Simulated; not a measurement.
# SrC3: one candidate structure, part 3 of 3

Where does SrC3 go from the start given, random cell without symmetry?

DFT PBE, scalar-relativistic, plane waves, PAW.

## 4. The relaxation

input.yaml reads:

```yaml
crystal:
  lattice:
    - [3.5948804642, -1.4306507174, 0.0]
    - [3.5948804642, 1.4306507174, 0.0]
    - [-0.2287694516, 0.0, 4.4294472474]
  atoms:
    - { symbol: Sr, position: [0.5, 0.5, 0.0] }
    - { symbol: C, position: [0.1907970149, 0.1907970149, 0.5054272477] }
    - { symbol: C, position: [0.0, 0.0, 0.5] }
    - { symbol: C, position: [0.8092029851, 0.8092029851, 0.4945727523] }
basis:
  ecutwfc: 420
kpoints:
  mp_grid: { grid: [18, 18, 10] }
hamiltonian:
  xc: pbe
scf:
  occupations: { method: gaussian, width: 0.1 }
output:
  forces: true
  stress: true
  eigenvalues: true
relax:
  adjacent_minimum: "off"
  f_tol: 0.01
  max_steps: 80
  cell: { stress_tol: 0.05 }
```

Command:

```console
$ dft run input.yaml --threads 1 --pin off --max-ram 2560MiB --backend cpu --events-out ev --progress --plain --runs-dir out
```

Output:

```text
Warning: RAYON_NUM_THREADS=1 ignored (pool sized by the plan → 1); use --threads N
Engine: dft, aarch64-unknown-linux-gnu
Pseudopotentials: kind: paw
Pseudopotential: Sr, paw, valence charge 10, recommended cutoff 420 eV (normal), Sr.paw
Pseudopotential: C, paw, valence charge 4, recommended cutoff 420 eV (normal), C.paw
Functional definition: PBE
  parameter kappa = 0.804
  parameter beta = 0.06672455060314922
  exchange = pbe_x(kappa = kappa, mu = beta*pi^2/3)
  correlation = pbe_c(beta = beta)
Crystal: 4 atoms, lattice volume = 45.561 Å³
Basis set: ecut = 420 eV, 901 PW (Γ), exchange–correlation on 54×54×60 points (8 copies of the dense FFT grid, shifted against one another)
Bands: 15, of which v1, the nominal top of the filled ones, is band 11 counted from 1 (10 counted from 0)
Symmetry: 4 space group operations
Space group: C2/m (ITA 12), of the structure as read, at distance tolerance 3.6e-5 Å
k-points: 866 of 3240
Non-local potential: Sr, projectors of the file, l = 0: 3, l = 1: 2, l = 2: 2
Non-local potential: C, projectors of the file, l = 0: 2, l = 1: 2, l = 2: 1
PAW form: soft (Blöchl's): semilocal exchange-correlation on the pseudo side does not see the compensation charge
PAW one-centre angular grid: Sr, 110 points (default); XC on 64 Gauss nodes
PAW one-centre angular grid: C, 110 points (default); XC on 64 Gauss nodes
Initial density: superposition of atomic densities (neutral atoms: chi_scale 0, normalization atom), corrected by the library's trained network
Initial wavefunctions: pseudopotential atomic-orbital guess
Functional: x = pbe(κ = 0.804, μ = 0.2195149727645171), c = pbe(β = 0.06672455060314922)
SCF iter   1: F=—  HF=-4294.512788 eV  |F-HF|=—  |Δ(HF+E_count)|=         —  Δρ=9.35e-3  dr2=7.97e-2  ethr=1.77e-3  ⟨swp⟩=8.3  Hψ=89133  notcnv=0
preconditioner: auto → Kerker (q_TF=auto, 2.417 Å⁻¹)  [metal: Δε(μ)=0.007 eV  Ē_g=14.202 eV  σ=0.100 eV  W_gap=0.04  n_scr=12 (ndim 8)  ℏωp=24.6 eV  f_vac=0.000  D(μ)=1.03/eV (n_scr^D=4)]
SCF iter   2: F=—  HF=-4294.500669 eV  |F-HF|=—  |Δ(HF+E_count)|=   1.21e-2  Δρ=4.84e-3  dr2=2.36e-2  ethr=3.62e-4  ⟨swp⟩=1.0  Hψ=19948  notcnv=0
SCF iter   3: F=—  HF=-4294.496215 eV  |F-HF|=—  |Δ(HF+E_count)|=   4.45e-3  Δρ=1.51e-3  dr2=1.47e-3  ethr=1.07e-4  ⟨swp⟩=2.3  Hψ=16085  notcnv=0
SCF iter   4: F=—  HF=-4294.495995 eV  |F-HF|=—  |Δ(HF+E_count)|=   2.20e-4  Δρ=5.78e-4  dr2=1.51e-4  ethr=6.68e-6  ⟨swp⟩=2.1  Hψ=18707  notcnv=0
SCF iter   5: F=—  HF=-4294.496007 eV  |F-HF|=—  |Δ(HF+E_count)|=   1.18e-5  Δρ=1.31e-4  dr2=5.59e-6  ethr=6.88e-7  ⟨swp⟩=2.6  Hψ=23131  notcnv=0
SCF iter   6: F=—  HF=-4294.496034 eV  |F-HF|=—  |Δ(HF+E_count)|=   2.67e-5  Δρ=2.81e-5  dr2=5.03e-7  ethr=2.54e-8  ⟨swp⟩=2.5  Hψ=21274  notcnv=0  defer=13
SCF iter   7: F=-4294.496034 eV  HF=-4294.496034 eV  |F-HF|=1.69e-10  |Δ(HF+E_count)|=   4.96e-8  Δρ=6.72e-6  dr2=2.69e-8  ethr=4.55e-10  ⟨swp⟩=8.0  Hψ=69865  notcnv=0
SCF 1 converged in 7 iterations: F = -4294.496034 eV  dr2 = 2.69e-8
relax step   1: F+E_penalty+E_count = -4294.49603385 eV  Δ(F+E_penalty+E_count) = +0.000e0 eV  max|allowed force component| = 8.236e-2 eV/Å  Δτ_max = 0.0000 Å  P = +0.604 GPa  Ω = 45.561 Å³  (7 SCF iters, dr2 threshold 1.00e-7 eV, accepted)
Crystal: 4 atoms, lattice volume = 45.217 Å³
Basis set: ecut = 420 eV, 887 PW (Γ), exchange–correlation on 54×54×60 points (8 copies of the dense FFT grid, shifted against one another)
Initial density: handed on by an earlier stage of this run
Initial wavefunctions: those handed on with the density
iter 1 solved again at ethr=5.01e-5 eV; its pass at ethr=3.10e-3 eV (dr2=1.10e-2 eV) is discarded
SCF iter   1: F=—  HF=-4294.504325 eV  |F-HF|=—  |Δ(HF+E_count)|=         —  Δρ=3.49e-3  dr2=1.16e-2  ethr=5.01e-5  ⟨swp⟩=1.4  Hψ=94714  notcnv=0
preconditioner: auto → Kerker (q_TF=auto, 2.420 Å⁻¹)  [metal: Δε(μ)=0.003 eV  Ē_g=14.273 eV  σ=0.100 eV  W_gap=0.02  n_scr=12 (ndim 8)  ℏωp=24.7 eV  f_vac=0.000  D(μ)=0.90/eV (n_scr^D=4)]
SCF iter   2: F=—  HF=-4294.502369 eV  |F-HF|=—  |Δ(HF+E_count)|=   1.96e-3  Δρ=1.50e-3  dr2=2.66e-3  ethr=5.01e-5  ⟨swp⟩=2.2  Hψ=16085  notcnv=0
SCF iter   3: F=—  HF=-4294.501803 eV  |F-HF|=—  |Δ(HF+E_count)|=   5.67e-4  Δρ=6.03e-4  dr2=4.30e-4  ethr=1.21e-5  ⟨swp⟩=1.6  Hψ=14123  notcnv=0
SCF iter   4: F=—  HF=-4294.501714 eV  |F-HF|=—  |Δ(HF+E_count)|=   8.86e-5  Δρ=2.32e-4  dr2=3.10e-5  ethr=1.95e-6  ⟨swp⟩=2.7  Hψ=20878  notcnv=0
SCF iter   5: F=—  HF=-4294.501726 eV  |F-HF|=—  |Δ(HF+E_count)|=   1.23e-5  Δρ=5.12e-5  dr2=1.54e-6  ethr=1.41e-7  ⟨swp⟩=2.5  Hψ=21411  notcnv=0
SCF iter   6: F=-4294.501727 eV  HF=-4294.501727 eV  |F-HF|=1.47e-8  |Δ(HF+E_count)|=   4.05e-7  Δρ=1.06e-5  dr2=7.01e-8  ethr=1.82e-9  ⟨swp⟩=7.6  Hψ=77910  notcnv=0
SCF 2 converged in 6 iterations: F = -4294.501727 eV  dr2 = 7.01e-8
relax step   2: F+E_penalty+E_count = -4294.50172666 eV  Δ(F+E_penalty+E_count) = -5.693e-3 eV  max|allowed force component| = 1.708e-1 eV/Å  Δτ_max = 0.0002 Å  P = +1.112 GPa  Ω = 45.217 Å³  energy of the carried Pulay correction = +7.641e-4 eV  (6 SCF iters, dr2 threshold 4.00e-7 eV, accepted)
Crystal: 4 atoms, lattice volume = 45.803 Å³
Basis set: ecut = 420 eV, 907 PW (Γ), exchange–correlation on 54×54×60 points (8 copies of the dense FFT grid, shifted against one another)
iter 1 solved again at ethr=1.42e-5 eV; its pass at ethr=3.10e-3 eV (dr2=3.11e-3 eV) is discarded
SCF iter   1: F=—  HF=-4294.505268 eV  |F-HF|=—  |Δ(HF+E_count)|=         —  Δρ=2.59e-3  dr2=3.27e-3  ethr=1.42e-5  ⟨swp⟩=2.2  Hψ=101922  notcnv=0
preconditioner: auto → Kerker (q_TF=auto, 2.414 Å⁻¹)  [metal: Δε(μ)=0.001 eV  Ē_g=14.195 eV  σ=0.100 eV  W_gap=0.01  n_scr=12 (ndim 8)  ℏωp=24.5 eV  f_vac=0.000  D(μ)=0.80/eV (n_scr^D=4)]
SCF iter   2: F=—  HF=-4294.504806 eV  |F-HF|=—  |Δ(HF+E_count)|=   4.62e-4  Δρ=1.57e-3  dr2=1.44e-3  ethr=1.42e-5  ⟨swp⟩=1.0  Hψ=12997  notcnv=0
SCF iter   3: F=—  HF=-4294.504462 eV  |F-HF|=—  |Δ(HF+E_count)|=   3.44e-4  Δρ=2.84e-4  dr2=3.30e-5  ethr=6.54e-6  ⟨swp⟩=2.2  Hψ=21452  notcnv=0
SCF iter   4: F=—  HF=-4294.504479 eV  |F-HF|=—  |Δ(HF+E_count)|=   1.68e-5  Δρ=7.16e-5  dr2=2.88e-6  ethr=1.50e-7  ⟨swp⟩=2.4  Hψ=21376  notcnv=0
SCF iter   5: F=-4294.504479 eV  HF=-4294.504479 eV  |F-HF|=5.65e-8  |Δ(HF+E_count)|=   1.96e-7  Δρ=1.77e-5  dr2=2.40e-7  ethr=1.82e-9  ⟨swp⟩=8.0  Hψ=81594  notcnv=0
SCF 3 converged in 5 iterations: F = -4294.504479 eV  dr2 = 2.40e-7
relax step   3: F+E_penalty+E_count = -4294.50447917 eV  Δ(F+E_penalty+E_count) = -2.753e-3 eV  max|allowed force component| = 1.227e-1 eV/Å  Δτ_max = 0.0072 Å  P = -0.669 GPa  Ω = 45.803 Å³  energy of the carried Pulay correction = -5.319e-4 eV  (5 SCF iters, dr2 threshold 4.00e-7 eV, accepted)
[... from here on, the SCF cycles and remarks between the steps are left out ...]
relax step   4: F+E_penalty+E_count = -4294.50518590 eV  Δ(F+E_penalty+E_count) = -7.067e-4 eV  max|allowed force component| = 6.051e-2 eV/Å  Δτ_max = 0.0034 Å  P = +0.312 GPa  Ω = 45.644 Å³  energy of the carried Pulay correction = -1.821e-4 eV  (5 SCF iters, dr2 threshold 4.00e-7 eV, accepted)
relax step   5: F+E_penalty+E_count = -4294.50536764 eV  Δ(F+E_penalty+E_count) = -1.817e-4 eV  max|allowed force component| = 1.267e-2 eV/Å  Δτ_max = 0.0006 Å  P = +0.021 GPa  Ω = 45.673 Å³  energy of the carried Pulay correction = -2.452e-4 eV  (4 SCF iters, dr2 threshold 4.00e-7 eV, accepted)
relax step   6: F+E_penalty+E_count = -4294.50540121 eV  Δ(F+E_penalty+E_count) = -3.357e-5 eV  max|allowed force component| = 1.913e-2 eV/Å  Δτ_max = 0.0037 Å  P = +0.006 GPa  Ω = 45.668 Å³  energy of the carried Pulay correction = -2.359e-4 eV  (5 SCF iters, dr2 threshold 1.83e-8 eV, accepted)
relax step   7: F+E_penalty+E_count = -4294.50544248 eV  Δ(F+E_penalty+E_count) = -4.127e-5 eV  max|allowed force component| = 1.334e-2 eV/Å  Δτ_max = 0.0008 Å  P = -0.018 GPa  Ω = 45.679 Å³  energy of the carried Pulay correction = -2.586e-4 eV  (4 SCF iters, dr2 threshold 4.74e-8 eV, accepted)
relax step   8: F+E_penalty+E_count = -4294.50547766 eV  Δ(F+E_penalty+E_count) = -3.518e-5 eV  max|allowed force component| = 2.720e-3 eV/Å  Δτ_max = 0.0014 Å  P = +0.004 GPa  Ω = 45.672 Å³  energy of the carried Pulay correction = -2.448e-4 eV  (5 SCF iters, dr2 threshold 1.11e-8 eV, accepted)
relax step   9: F+E_penalty+E_count = -4294.50619748 eV  Δ(F+E_penalty+E_count) = -7.198e-4 eV  max|allowed force component| = 2.722e-3 eV/Å  Δτ_max = 0.0000 Å  P = +0.020 GPa  Ω = 45.672 Å³  stress off target by 1.68e-1 GPa  SCF on the basis re-selected at this cell (its energy is not comparable with the rows above)  (5 SCF iters)
relax step  10: F+E_penalty+E_count = -4294.50620107 eV  Δ(F+E_penalty+E_count) = -3.583e-6 eV  max|allowed force component| = 5.199e-3 eV/Å  Δτ_max = 0.0009 Å  P = +0.026 GPa  Ω = 45.678 Å³  energy of the carried Pulay correction = -2.584e-5 eV  (4 SCF iters, dr2 threshold 7.07e-8 eV, accepted)
relax step  11: F+E_penalty+E_count = -4294.50618346 eV  Δ(F+E_penalty+E_count) = +1.760e-5 eV  max|allowed force component| = 4.445e-4 eV/Å  Δτ_max = 0.0002 Å  P = +0.004 GPa  Ω = 45.688 Å³  energy of the carried Pulay correction = -4.656e-5 eV  (4 SCF iters, dr2 threshold 7.25e-9 eV, accepted)
iter 1 solved again at ethr=1.47e-6 eV; its pass at ethr=3.10e-3 eV (dr2=3.22e-4 eV) is discarded
SCF iter   1: F=—  HF=-4294.506229 eV  |F-HF|=—  |Δ(HF+E_count)|=         —  Δρ=7.80e-6  dr2=6.08e-9  ethr=1.47e-6  ⟨swp⟩=3.6  Hψ=127170  notcnv=0
eigensolver tolerance schedule: the retry pair's looser diagonalisation over-reported the residual by 53045.46 of it (diagonalisation noise at an unbounded share of the residual, at the tolerance the schedule requests for it); recorded, not acted on — ethr = c·dr2/N_el stays at c = 1.0e-1
SCF iter   2: F=—  HF=-4294.506233 eV  |F-HF|=—  |Δ(HF+E_count)|=   4.14e-6  Δρ=4.49e-6  dr2=3.07e-9  ethr=2.76e-11  ⟨swp⟩=4.7  Hψ=39742  notcnv=0
SCF iter   3: F=—  HF=-4294.506233 eV  |F-HF|=—  |Δ(HF+E_count)|=   4.93e-9  Δρ=2.29e-6  dr2=8.07e-10  ethr=1.40e-11  ⟨swp⟩=2.6  Hψ=18152  notcnv=0
SCF iter   4: F=—  HF=-4294.506233 eV  |F-HF|=—  |Δ(HF+E_count)|=   1.75e-9  Δρ=3.30e-7  dr2=4.88e-11  ethr=3.67e-12  ⟨swp⟩=2.5  Hψ=20225  notcnv=0
SCF iter   5: F=-4294.506233 eV  HF=-4294.506233 eV  |F-HF|=9.09e-13  |Δ(HF+E_count)|=  8.19e-12  Δρ=1.67e-7  dr2=1.15e-11  ethr=1.00e-12  ⟨swp⟩=6.2  Hψ=60216  notcnv=0
SCF 12 converged in 5 iterations: F = -4294.506233 eV  dr2 = 1.15e-11
relax step  12: F+E_penalty+E_count = -4294.50623300 eV  Δ(F+E_penalty+E_count) = -4.954e-5 eV  max|allowed force component| = 4.670e-4 eV/Å  Δτ_max = 0.0000 Å  P = +0.005 GPa  Ω = 45.688 Å³  stress off target by 1.43e-2 GPa  SCF on the basis re-selected at this cell (its energy is not comparable with the rows above)  (5 SCF iters)
basis re-selected at this cell: Δ(F+E_penalty+E_count) = -4.954e-5 eV, ΔP = +0.000 GPa vs the last step (what re-selecting the basis moved, of the pressure what is left beyond the Pulay correction that the steps carried, after the strain that the cell walked since its last selection, with what the two solves' SCF thresholds leave and, on support functions, any second-order correction that the steps lacked; it is no measure of the basis error at this ecutwfc). This SCF's stress stands 1.43e-2 GPa from its target on what of the cell is left free (relax.cell.stress_tol is 5.00e-2 GPa) and its largest allowed force component is 4.67e-4 eV/Å (relax.f_tol is 1.00e-2 eV/Å): within both
SCF converged after 5 iterations
Free energy (F): -4294.506233 eV
Harris-Foulkes:  -4294.506233 eV  (|F-HF|=9.09e-13)
Internal energy: -4294.502269 eV  (E = F + TS)
E sigma→0 (E₀):  -4294.504251 eV
Entropy (-TS):   -0.003964 eV (-0.991 meV/atom)
Fermi energy:    12.526713 eV
--- Per-component energies (eV) ---
  E_band       = -26.916162
  E_kinetic    = 517.722663
  E_local      = -804.158963  (includes V_loc(G=0)·N_el)
  E_nonlocal   = 281.101907
  E_hartree    = 190.146876
  E_xc         = -318.508272
  E_vxc        = -342.300071  (∫ρ·V_xc dr)
  E_paw        = -2991.633005  (= ΣΔE_a)
  E_vpaw       = -59.575496  (= ΣTr[D̂ρ^β])
  E_aug_tail   = 0.000023  (compensation charges beyond the density's cutoff)
  E_ewald      = -1169.173497
  E_smearing   = -0.003964  (= −TS)
  E_closure    = 0.000000  (closes the sum)
  Σ components = -4294.506233   (vs F -4294.506233, Δ=0.00e0)
--- Forces (eV/Å), atoms counted from 1 ---
  atom   1  Sr     0.00000000     0.00000000     0.00000000
  atom   2  C      0.00046698    -0.00000000     0.00013860
  atom   3  C      0.00000000     0.00000000    -0.00000000
  atom   4  C     -0.00046698     0.00000000    -0.00013860
  max |Σ_I F_I| component: 5.42e-20 eV/Å
--- Stress (GPa, compression-positive) ---
        0.014221       0.000000      -0.001576
        0.000000       0.009446      -0.000000
       -0.001576      -0.000000      -0.009068
  P = ⅓ Tr σ = 0.0049 GPa (0.049 kbar)
--- Band table (eV; the first three rows and the last of 866) ---
  k-point 0: bands = ["-23.8749", "-6.0638", "-5.9982", "-5.7691", "-4.7674", "0.1765", "2.3582", "5.7292", "7.0691", "10.6251", "10.9027", "12.6870", "13.7373", "13.8406", "14.7228"]
  k-point 1: bands = ["-23.8739", "-6.5732", "-5.7651", "-5.4381", "-4.7657", "0.1602", "2.3788", "5.5506", "7.0732", "10.5756", "11.0560", "12.6407", "13.1450", "14.5332", "14.7379"]
  k-point 2: bands = ["-23.8712", "-7.0279", "-5.7527", "-4.8472", "-4.7612", "0.1176", "2.4352", "5.1153", "7.0838", "10.4508", "11.3245", "12.3502", "13.0270", "14.7087", "15.2872"]
  k-point 865: bands = ["-23.8275", "-6.8417", "-6.2537", "-4.7848", "-4.3826", "-2.3423", "5.7487", "5.7524", "6.6581", "6.8981", "13.3955", "14.1655", "14.6511", "15.9049", "17.8960"]
--- Relaxed structure (10 steps of the walk, 10 accepted, 2 SCFs on fresh bases) ---
  F+E_penalty+E_count = -4294.50623300 eV   max|allowed force component| = 4.670e-4 eV/Å   (the final SCF, on the basis selected at the relaxed cell)
  cell:  # Å, volume = 45.6877 Å³
    - [3.609030424140423, -1.4564524429162407, -0.010973879281794266]
    - [3.609030424140423, 1.4564524429162407, -0.010973879281794276]
    - [-0.24319143265613885, -1.8380926725826408e-17, 4.346666912646843]
  atoms:
    - { symbol: Sr, position: [0.5, 0.5, 0.0] }
    - { symbol: C, position: [0.18981989253639164, 0.18981989253639164, 0.5081235612079649] }
    - { symbol: C, position: [3.469446951953614e-18, 3.469446951953614e-18, 0.5] }
    - { symbol: C, position: [0.8101801074636084, 0.8101801074636084, 0.4918764387920353] }
```

It took 8.4 min on 1 thread of Arm Neoverse V1, shared host; peak memory 0.78 GiB.

The steps of the relaxation:

| step | energy from step 1 (eV/cell) | largest force component (eV/Å) | pressure (GPa) | volume (Å³) |
| --- | --- | --- | --- | --- |
| 1 | 0.0000 | 0.0824 | 0.60 | 45.56 |
| 2 | -0.0057 | 0.1708 | 1.11 | 45.22 |
| 3 | -0.0084 | 0.1227 | -0.67 | 45.80 |
| 4 | -0.0092 | 0.0605 | 0.31 | 45.64 |
| 5 | -0.0093 | 0.0127 | 0.02 | 45.67 |
| 6 | -0.0094 | 0.0191 | 0.01 | 45.67 |
| 7 | -0.0094 | 0.0133 | -0.02 | 45.68 |
| 8 | -0.0094 | 0.0027 | 0.00 | 45.67 |
| 9 | -0.0102 | 0.0027 | 0.02 | 45.67 |
| 10 | -0.0102 | 0.0052 | 0.03 | 45.68 |
| 11 | -0.0101 | 0.0004 | 0.00 | 45.69 |
| 12 | -0.0102 | 0.0005 | 0.00 | 45.69 |

Step 1 is the start. Steps 9, 12 each repeat the geometry before them on a plane-wave basis chosen anew, so the energy can jump there without any move.

Lengths and angles in the start's conventional setting:

|  | before | after | change |
| --- | --- | --- | --- |
| a (Å) | 7.190 | 7.218 | +0.4 % |
| b (Å) | 2.861 | 2.913 | +1.8 % |
| c (Å) | 4.435 | 4.353 | -1.8 % |
| β (°) | 92.96 | 93.38 | +0.5 % |
| volume (Å³/atom) | 11.39 | 11.42 | +0.3 % |
| shortest distance (Å) | 1.371 | 1.369 | -0.2 % |
| space group (0.01 Å) | C2/m | C2/m | same |

Forces and stress were held to the start's 4 operations: a distortion of lower symmetry was not tested.

## 5. Results

The summary covers parts 1 to 3. Changes of volume or cell count from the first structure of part 1.

Formation energies count from the elements, computed with the same settings in runs not shown here.

| quantity | value |
| --- | --- |
| cell (conventional) | a = 7.218 Å, b = 2.913 Å, c = 4.353 Å, α = 90.00°, β = 93.38°, γ = 90.00° |
| space group | C2/m (No. 12) |
| volume | 11.42 Å³/atom |
| gap on the mesh | none (metal) |
| formation energy from the elements | +0.638 eV/atom |

The structure ended in another space group than at the start: P1 to C2/m. The formation energy of +0.64 eV/atom is positive, so the elements lie lower than this structure; another structure of the compound can lie lower.
